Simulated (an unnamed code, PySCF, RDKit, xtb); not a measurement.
# AlGe2HCl+: from the formula to a structure, part 2 of 2

Task: start from the formula AlGe2HCl+ (charge +1), draw up candidate structures, narrow them down in stages, and characterise the one that lies lowest at 298.15 K.

xtb, the unnamed code and PySCF; isolated molecules. Earlier steps stand in the parts before.

## Step 13: The ranking

Energies in kcal/mol from c775a; G adds the thermal terms to the CCSD(T)/def2-SVP + MP2/def2-TZVPP - MP2/def2-SVP energy.

```tsv
label	SMILES	spin	PBE0-D3(BJ)/def2-SVP	HF/def2-SVP	MP2/def2-SVP	CCSD(T)/def2-SVP + MP2/def2-TZVPP - MP2/def2-SVP	G	share at equilibrium	T1
c775a	[Cl][Al]1[Ge+]=[GeH]1	singlet	0.0	0.0	0.0	0.0	0.0	59.3 %	0.013
c935	[Cl][Al][Ge]1[H][Ge]1 ‡	singlet	-0.9	-1.2	6.5	1.3	0.2	40.7 %	0.014
c600a	[Cl][Al]1[Ge]2[H][Ge]12 ‡	singlet	5.6	14.9	19.0	9.9	9.1	< 0.1 %	0.016
```

‡ marks the bonded skeleton alone, with all bonds drawn single: no Lewis structure was assigned that passes a check against the bond lengths.

Lowest found: c775a, `[Cl][Al]1[Ge+]=[GeH]1`, a singlet of point group Cs. Bond lengths: Al1–Cl2 2.044 Å, Al1–Ge3 2.440 Å, Ge3–Ge4 2.244 Å, Ge4–H5 1.539 Å. Angles: Cl2–Al1–Ge3 161.9°, Al1–Ge3–Ge4 68.3°, Ge3–Ge4–H5 173.5°.

```xyz
5

Al   -1.7372   -2.2775   -0.9092
Cl   -1.3283   -2.6808   -2.8710
Ge   -2.5831   -2.4707    1.3715
Ge   -1.4245   -0.5725    1.0738
H    -0.6641    0.7645    1.0359
```

## Step 14: Density, orbitals and dipole (PBE0/def2-TZVPD)

Contents of input.yaml:

```yaml
basis:
  gaussian: {orbitals: def2-TZVPD}
crystal:
  periodic: [false, false, false]
  atoms:
    - {symbol: Al, position_ang: [-1.737189, -2.277499, -0.909175]}
    - {symbol: Cl, position_ang: [-1.328259, -2.680816, -2.871020]}
    - {symbol: Ge, position_ang: [-2.583070, -2.470706, 1.371475]}
    - {symbol: Ge, position_ang: [-1.424510, -0.572514, 1.073767]}
    - {symbol: H, position_ang: [-0.664075, 0.764462, 1.035914]}
total_charge: 1
hamiltonian: {xc: pbe0}
output: {forces: true, orbitals: {seedname: orbitals}}
```

Launch:

```bash
dft run input.yaml --threads 1 --pin off --max-ram 2610MiB --events-out events.jsonl --progress --plain --runs-dir runs
```

Output, shortened:

```text
Warning: RAYON_NUM_THREADS=1 ignored (pool sized by the plan → 1); use --threads N
Functional definition: PBE0
  name "PBE0"
[...]
1505 factors; their error is unknown
[...]
mean field -132145.52728793 eV, -4856.2585563760 hartree, gradient 3.9e-5 eV, S^2 0.000000; 0 other end points of the search recorded, 0 dependent functions left out
[...]
reference -132145.52732501 eV, -4856.2585577388 hartree; 47, 47 occupied and 159, 159 virtual orbitals, 1505 factors
[...]
Atom 0 at    -1.737189    -2.277499    -0.909175 Å, force     0.060436    -0.044523    -0.263850 eV/Å
Atom 1 at    -1.328259    -2.680816    -2.871020 Å, force    -0.048271     0.044428     0.226078 eV/Å
Atom 2 at    -2.583070    -2.470706     1.371475 Å, force     0.003680     0.021820     0.026371 eV/Å
Atom 3 at    -1.424510    -0.572514     1.073767 Å, force     0.010216     0.025646     0.012783 eV/Å
Atom 4 at    -0.664075     0.764462     1.035914 Å, force    -0.026062    -0.047370    -0.001382 eV/Å
Dipole moment:     0.020806     0.159819     0.212159 e Å
```

It took 38 s on 1 thread of Intel Xeon at 2.50GHz (Skylake/Cascade Lake), shared host; peak memory 0.76 GiB.

## Step 15: Frequencies after a tight-binding relaxation (GFN2-xTB)

Contents of start.xyz:

```xyz
5
c775a
Al    -1.737189    -2.277499    -0.909175
Cl    -1.328259    -2.680816    -2.871020
Ge    -2.583070    -2.470706     1.371475
Ge    -1.424510    -0.572514     1.073767
H     -0.664075     0.764462     1.035914
```

Launch:

```bash
xtb start.xyz --gfn 2 --ohess tight --chrg 1
```

Output, shortened:

```text
[...]
         ::                     SUMMARY                     ::
         :::::::::::::::::::::::::::::::::::::::::::::::::::::
         :: total energy              -9.618253698999 Eh    ::
         :: gradient norm              0.000069592741 Eh/a0 ::
         :: HOMO-LUMO gap              1.471034691356 eV    ::
         ::.................................................::
         :: SCC energy                -9.649146802303 Eh    ::
         :: -> isotropic ES            0.083878598310 Eh    ::
         :: -> anisotropic ES         -0.010406408280 Eh    ::
         :: -> anisotropic XC         -0.014035840569 Eh    ::
         :: -> dispersion             -0.003763502470 Eh    ::
         :: repulsion energy           0.030893103304 Eh    ::
         :: add. restraining           0.000000000000 Eh    ::
         :: total charge               1.000000000000 e     ::
         :::::::::::::::::::::::::::::::::::::::::::::::::::::
[...]
          | TOTAL ENERGY               -9.618253698599 Eh   |
          | TOTAL ENTHALPY             -9.602042984043 Eh   |
          | TOTAL FREE ENERGY          -9.643827510646 Eh   |
          | GRADIENT NORM               0.000068909576 Eh/α |
[...]
```

## Step 16: Electronic excitations (TD-CAM-B3LYP/def2-SVPD)

An in-house driver calls PySCF's response routines at TD-CAM-B3LYP/def2-SVPD; it has no typed input.

Output:

```text
coarse grid: 29976 points
cycle   1  E = -4856.4444503454  dE = -5.581e-01  |g| = 5.929e-01  |ddm| = 2.773e+00
cycle   2  E = -4856.4610297572  dE = -1.658e-02  |g| = 6.109e-01  |ddm| = 1.949e+00
cycle   3  E = -4856.5227243321  dE = -6.169e-02  |g| = 4.034e-02  |ddm| = 8.362e-01
cycle   4  E = -4856.5229375931  dE = -2.133e-04  |g| = 3.743e-02  |ddm| = 1.543e-01
cycle   5  E = -4856.5233169761  dE = -3.794e-04  |g| = 7.683e-03  |ddm| = 7.007e-02
cycle   6  E = -4856.5233419974  dE = -2.502e-05  |g| = 2.867e-03  |ddm| = 1.709e-02
cycle   7  E = -4856.5233461455  dE = -4.148e-06  |g| = 7.647e-04  |ddm| = 7.588e-03
final grid: 55088 points
cycle   8  E = -4856.5234053351  dE = -5.163e-07  |g| = 6.024e-04  |ddm| = 3.373e-03
cycle   9  E = -4856.5234054203  dE = -8.523e-08  |g| = 6.044e-04  |ddm| = 2.311e-03
cycle  10  E = -4856.5234055397  dE = -1.195e-07  |g| = 8.470e-05  |ddm| = 1.208e-03
cycle  11  E = -4856.5234055497  dE = -9.974e-09  |g| = 8.506e-05  |ddm| = 4.601e-04
cycle  12  E = -4856.5234055529  dE = -3.211e-09  |g| = 1.528e-05  |ddm| = 1.987e-04
cycle  13  E = -4856.5234055531  dE = -1.546e-10  |g| = 5.035e-06  |ddm| = 4.951e-05
converged SCF energy = -4856.5234055531

Static polarisability (au): isotropic 104.077, principal 74.108 111.448 126.676

Singlet excitations
state   eV       nm        f      main configurations
  1   1.2112   1023.6   0.00034   H->L 1.00
  2   3.3567    369.4   0.00696   H-1->L 0.60, H->L+1 0.37
  3   3.4569    358.7   0.02295   H->L+2 0.99
  4   3.7763    328.3   0.01172   H-2->L 0.40, H->L+1 0.27, H-1->L 0.24
  5   4.2480    291.9   0.00135   H->L+3 0.98
  6   4.6282    267.9   0.04157   H->L+4 0.56, H->L+1 0.13, H-1->L+2 0.11
  7   5.0295    246.5   0.09563   H-2->L 0.39, H->L+4 0.22, H-1->L+3 0.14
  8   5.0558    245.2   0.00228   H-1->L+1 0.95

Triplet excitations (Tamm-Dancoff, eV): 0.8818 2.2749 2.7499
```

The roots found:

```tsv
excited state	energy (eV)	strength
1	1.211	0.0003
2	3.357	0.0070
3	3.457	0.0230
4	3.776	0.0117
5	4.248	0.0014
6	4.628	0.0416
7	5.029	0.0956
8	5.056	0.0023
```

## Step 17: NMR shieldings (GIAO PBE0/pcSseg-1)

An in-house driver calls PySCF's response routines at GIAO PBE0/pcSseg-1; it has no typed input.

Output:

```text
coarse grid: 29976 points
cycle   1  E = -4855.6509903982  dE = -6.724e-01  |g| = 1.194e+00  |ddm| = 2.724e+00
cycle   2  E = -4855.5894972967  dE =  6.149e-02  |g| = 1.217e+00  |ddm| = 1.617e+00
cycle   3  E = -4855.7526211658  dE = -1.631e-01  |g| = 1.790e-01  |ddm| = 1.028e+00
cycle   4  E = -4855.7581114809  dE = -5.490e-03  |g| = 1.046e-01  |ddm| = 3.239e-01
cycle   5  E = -4855.7609297435  dE = -2.818e-03  |g| = 4.317e-02  |ddm| = 1.755e-01
cycle   6  E = -4855.7615844118  dE = -6.547e-04  |g| = 3.302e-03  |ddm| = 5.804e-02
cycle   7  E = -4855.7615880558  dE = -3.644e-06  |g| = 8.147e-04  |ddm| = 5.626e-03
final grid: 55088 points
cycle   8  E = -4855.7616029329  dE = -9.985e-08  |g| = 7.680e-04  |ddm| = 2.128e-03
cycle   9  E = -4855.7616029008  dE =  3.206e-08  |g| = 8.507e-04  |ddm| = 1.868e-03
cycle  10  E = -4855.7616030798  dE = -1.789e-07  |g| = 2.273e-04  |ddm| = 1.115e-03
cycle  11  E = -4855.7616030971  dE = -1.730e-08  |g| = 5.717e-05  |ddm| = 3.420e-04
cycle  12  E = -4855.7616030981  dE = -1.009e-09  |g| = 7.886e-06  |ddm| = 8.208e-05
cycle  13  E = -4855.7616030981  dE = -2.001e-11  |g| = 3.497e-06  |ddm| = 1.636e-05
converged SCF energy = -4855.7616030981

GIAO shielding tensors (ppm)
atom      isotropic    diamagn.    paramagn.     s11        s22        s33       span
  0 Al     314.086     794.450    -480.363     94.529    156.243    691.487    596.957
  1 Cl     663.471    1147.095    -483.625    303.372    586.605   1100.434    797.062
  2 Ge    1849.034    2758.288    -909.254   1286.862   1360.318   2899.922   1613.061
  3 Ge     600.425    2762.832   -2162.406   -411.057    317.231   1895.101   2306.158
  4 H       21.465      27.388      -5.923     12.902     13.327     38.166     25.264
```

Isotropic shieldings, averaged over atoms that the bond graph makes equivalent (absolute, not shifts):

```tsv
atoms	shielding (ppm)
Al1	314.1
Cl2	663.5
Ge3	1849.0
Ge4	600.4
H5	21.47
```

## Step 18: One electron fewer at the same geometry (PBE0/def2-TZVPD)

Edit input.yaml of step 14 so:

```diff
@@ -1,3 +1 @@
-basis:
-  gaussian: {orbitals: def2-TZVPD}
 crystal:
@@ -10,4 +8,10 @@
     - {symbol: H, position_ang: [-0.664075, 0.764462, 1.035914]}
-total_charge: 1
-hamiltonian: {xc: pbe0}
-output: {forces: true, orbitals: {seedname: orbitals}}
+basis:
+  gaussian:
+    orbitals: def2-TZVPD
+total_charge: 2
+magnetization:
+  spin_polarized: true
+  initial_magnetization: 1
+hamiltonian:
+  xc: {name: PBE0}
```

Launch:

```bash
dft run input.yaml --threads 1 --pin off --max-ram 2610MiB --events-out events.jsonl --progress --plain --runs-dir runs
```

Output, shortened:

```text
Warning: RAYON_NUM_THREADS=1 ignored (pool sized by the plan → 1); use --threads N
[... 2 set-up lines as earlier in the session ...]
[...]
1505 factors; their error is unknown
[...]
mean field -132132.19485740 eV, -4855.7685985909 hartree, gradient 7.8e-5 eV, S^2 0.753118; 0 other end points of the search recorded, 0 dependent functions left out
reference -132132.19490026 eV, -4855.7686001662 hartree; 47, 46 occupied and 159, 160 virtual orbitals, 1505 factors
Total energy: -132132.19490026 eV, -4855.7686001662 hartree
```

Run time: 61 s. Hardware: 1 thread of Intel Xeon at 2.50GHz (Skylake/Cascade Lake), shared host; peak memory 0.69 GiB.

Difference from the parent: 13.33 eV.

## Step 19: One electron more at the same geometry (PBE0/def2-TZVPD)

Contents of input.yaml:

```yaml
crystal:
  periodic: [false, false, false]
  atoms:
    - symbol: Al
      position_ang: [-1.737189, -2.277499, -0.909175]
    - symbol: Cl
      position_ang: [-1.328259, -2.680816, -2.871020]
    - symbol: Ge
      position_ang: [-2.583070, -2.470706, 1.371475]
    - symbol: Ge
      position_ang: [-1.424510, -0.572514, 1.073767]
    - symbol: H
      position_ang: [-0.664075, 0.764462, 1.035914]
basis:
  gaussian:
    orbitals: def2-TZVPD
hamiltonian:
  xc: pbe0
magnetization:
  spin_polarized: true
  initial_magnetization: 1
scf:
  lower_state_search: off
```

Launch:

```bash
dft run input.yaml --threads 1 --pin off --max-ram 2610MiB --events-out events.jsonl --progress --plain --runs-dir runs
```

Output, shortened:

```text
Warning: RAYON_NUM_THREADS=1 ignored (pool sized by the plan → 1); use --threads N
[... 2 set-up lines as earlier in the session ...]
[...]
1505 factors; their error is unknown
[...]
mean field -132152.41164105 eV, -4856.5115516868 hartree, gradient 5.9e-6 eV, S^2 0.757769; 0 other end points of the search recorded, 0 dependent functions left out
reference -132152.41168078 eV, -4856.5115531467 hartree; 48, 47 occupied and 158, 159 virtual orbitals, 1505 factors
Total energy: -132152.41168078 eV, -4856.5115531467 hartree
Checks for a lower state left out: stability, starts, cluster_reference, orbital_swaps, neighbouring_geometries, increment
```

Wall time 49 s (1 thread of Intel Xeon at 2.50GHz (Skylake/Cascade Lake), shared host); peak memory 0.64 GiB.

Parent less the species with the added electron: 6.88 eV.

## Step 20: The triplet at the same geometry (PBE0/def2-TZVPD)

Edit input.yaml of step 19 so:

```diff
@@ -16,8 +16,7 @@
     orbitals: def2-TZVPD
+total_charge: 1
+magnetization:
+  spin_polarized: true
+  initial_magnetization: 2
 hamiltonian:
   xc: pbe0
-magnetization:
-  spin_polarized: true
-  initial_magnetization: 1
-scf:
-  lower_state_search: off
```

Launch:

```bash
dft run input.yaml --threads 1 --pin off --max-ram 2610MiB --events-out events.jsonl --progress --plain --runs-dir runs
```

Output, shortened:

```text
Warning: RAYON_NUM_THREADS=1 ignored (pool sized by the plan → 1); use --threads N
[... 2 set-up lines as earlier in the session ...]
[...]
1505 factors; their error is unknown
[...]
mean field -132144.48407261 eV, -4856.2202189201 hartree, gradient 1.6e-5 eV, S^2 2.007810; 1 other end points of the search recorded, 0 dependent functions left out
reference -132144.48411251 eV, -4856.2202203865 hartree; 48, 46 occupied and 158, 160 virtual orbitals, 1505 factors
Total energy: -132144.48411251 eV, -4856.2202203865 hartree
```

It took 74 s on 1 thread of Intel Xeon at 2.50GHz (Skylake/Cascade Lake), shared host; peak memory 0.7 GiB.

It lies 1.04 eV above the singlet.

## Step 21: Summary of results

This closing draws on all 2 parts.

```
                                                       quantity                                                                                value
                                         lowest structure found                                                   [Cl][Al]1[Ge+]=[GeH]1, singlet, Cs
                                                  next finalist                           [Cl][Al][Ge]1[H][Ge]1 ‡, singlet, 0.2 kcal/mol higher in G
                      share at equilibrium, among the finalists                                                                               59.3 %
                                                         funnel  50 starts, 24 minima at GFN2-xTB, 19 screening runs, 1 rescued, 6 relaxed, 3 ranked
harmonic wavenumbers, lowest and highest (PBE0-D3(BJ)/def2-SVP)                                                                     73 and 2141 cm⁻¹
                            rotational constants, same geometry                                                       0.08866, 0.02913, 0.02193 cm⁻¹
                                  HOMO energy (PBE0/def2-TZVPD)                                                                            -11.48 eV
                                  LUMO energy (PBE0/def2-TZVPD)                                                                             -8.62 eV
                                HOMO–LUMO gap (PBE0/def2-TZVPD)                                                                              2.87 eV
                     lowest excitation (TD-CAM-B3LYP/def2-SVPD)                                                                  1.21 eV (f = 0.000)
                   strongest of the states computed, same level                                                                  5.03 eV (f = 0.096)
            lowest triplet excitation, same level, Tamm-Dancoff                                                                              0.88 eV
                                     vertical ionisation energy                                                                             13.33 eV
                 vertical recombination energy (electron added)                                                                              6.88 eV
                                  vertical triplet less singlet                                                                             +1.04 eV
```

What this shows: The search ends on `[Cl][Al]1[Ge+]=[GeH]1`. Its margin of 0.2 kcal/mol is inside the likely error of CCSD(T)/def2-SVP + MP2/def2-TZVPP - MP2/def2-SVP with harmonic terms (about 1.5 kcal/mol), so the order of the first two is not settled. MP2/def2-SVP already puts its bonding pattern lowest among the structures in one piece; PBE0-D3(BJ)/def2-SVP and HF/def2-SVP favour the singlet [Cl][Al][Ge]1[H][Ge]1 ‡. One minimum inside the window was never screened. Lowest found is not proven lowest: the search is finite, and each finalist counts with one conformer.

‡ marks the bonded skeleton alone, with all bonds drawn single: no Lewis structure was assigned that passes a check against the bond lengths.
